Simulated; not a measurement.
# Si2Sn3: one candidate of a structure search

The task: take a trial cell of Si2Sn3 to zero force and stress.

Program: an electronic-structure code. Level of theory: DFT PBE, scalar-relativistic, plane waves, PAW. These are calculated values, not measurements.

## 1. The starting structure

The structure is trigonal, space group R-3m (No. 166). Conventional cell: a = 3.188 Å, b = 3.188 Å, c = 39.051 Å, α = 90.00°, β = 90.00°, γ = 120.00°. Si (site symmetry 3m) has 9 Si at 3.19 Å and 3 Sn at 3.19 Å as nearest neighbours. Sn (site symmetry 3m) has 9 Sn at 3.19 Å and 3 Si at 3.19 Å as nearest neighbours. Around Sn (site symmetry -3m) lie 12 Sn at 3.19 Å.

Structure file:

```
Si Sn
1.0
     1.59424    0.92044   13.01695
    -1.59424    0.92044   13.01695
     0.00000   -1.84088   13.01695
Si Sn
2 3
Direct
  0.20000 0.20000 0.20000
  0.80000 0.80000 0.80000
  0.40000 0.40000 0.40000
  0.00000 0.00000 0.00000
  0.60000 0.60000 0.60000
```

The start is an ordering of an alloy on its end members' structure types: elements ordered on the sites of the Ni type, Si/Sn on Ni (R-3m, No. 166).

## 2. A first look at the guess

Contents of input.yaml:

```yaml
crystal:
  lattice:
    - [1.59424484, 0.92043769, 13.01695462]
    - [-1.59424484, 0.92043769, 13.01695462]
    - [0.0, -1.84087538, 13.01695462]
  atoms:
    - { symbol: Si, position: [0.2, 0.2, 0.2] }
    - { symbol: Si, position: [0.8, 0.8, 0.8] }
    - { symbol: Sn, position: [0.4, 0.4, 0.4] }
    - { symbol: Sn, position: [0.0, 0.0, 0.0] }
    - { symbol: Sn, position: [0.6, 0.6, 0.6] }
basis:
  ecutwfc: 420
kpoints:
  mp_grid: { grid: [6, 6, 6] }
hamiltonian:
  xc: pbe
scf:
  occupations: { method: gaussian, width: 0.1 }
  lower_state_search: "off"
output:
  forces: true
  stress: true
  eigenvalues: true
```

Run with:

```
dft run input.yaml --threads 1 --pin off --max-ram 2560MiB --backend cpu --events-out ev --progress --plain --runs-dir out
```

Log, cut to the lines that bear on the results:

```text
Warning: RAYON_NUM_THREADS=1 ignored (pool sized by the plan → 1); use --threads N
[...]
Pseudopotentials: kind: paw
Pseudopotential: Si, paw, valence charge 4, recommended cutoff 420 eV (normal), Si.paw
Pseudopotential: Sn, paw, valence charge 14, recommended cutoff 420 eV (normal), Sn.paw
Functional definition: PBE
[...]
Crystal: 5 atoms, lattice volume = 114.607 Å³
Basis set: ecut = 420 eV, 2263 PW (Γ), FFT grids on a1−a3, a2−a3, a3, exchange–correlation on 48×48×180 points (8 copies of the dense FFT grid, shifted against one another)
Bands: 30, of which v1, the nominal top of the filled ones, is band 25 counted from 1 (24 counted from 0)
Symmetry: 12 space group operations
[...]
SCF converged after 8 iterations
Free energy (F): -19341.220628 eV
[...]
E sigma→0 (E₀):  -19341.207942 eV
Entropy (-TS):   -0.025372 eV (-5.074 meV/atom)
Fermi energy:    10.386505 eV
[...]
--- Forces (eV/Å), atoms counted from 1 ---
  atom   1  Si     0.00000000     0.00000000    -0.70942234
  atom   2  Si     0.00000000    -0.00000000     0.70942234
  atom   3  Sn     0.00000000    -0.00000000     1.11981040
  atom   4  Sn     0.00000000     0.00000000    -0.00000000
  atom   5  Sn     0.00000000     0.00000000    -1.11981040
[...]
--- Stress (GPa, compression-positive) ---
        3.872593      -0.000000       0.000000
       -0.000000       3.872593      -0.000000
        0.000000      -0.000000       1.422469
  P = ⅓ Tr σ = 3.0559 GPa (30.559 kbar)
--- Band table (eV; the first three rows and the last of 32) ---
[...]
```

Run time: 20 s. Hardware: 1 thread of Intel Xeon at 2.50GHz (Skylake/Cascade Lake), shared host; peak memory 0.44 GiB.

From the probe: pressure 3.1 GPa, largest force 1.12 eV/Å, gap on this mesh none (metal). A guess like this is first relaxed loosely on the coarse mesh.

[end of part 1 of 3]
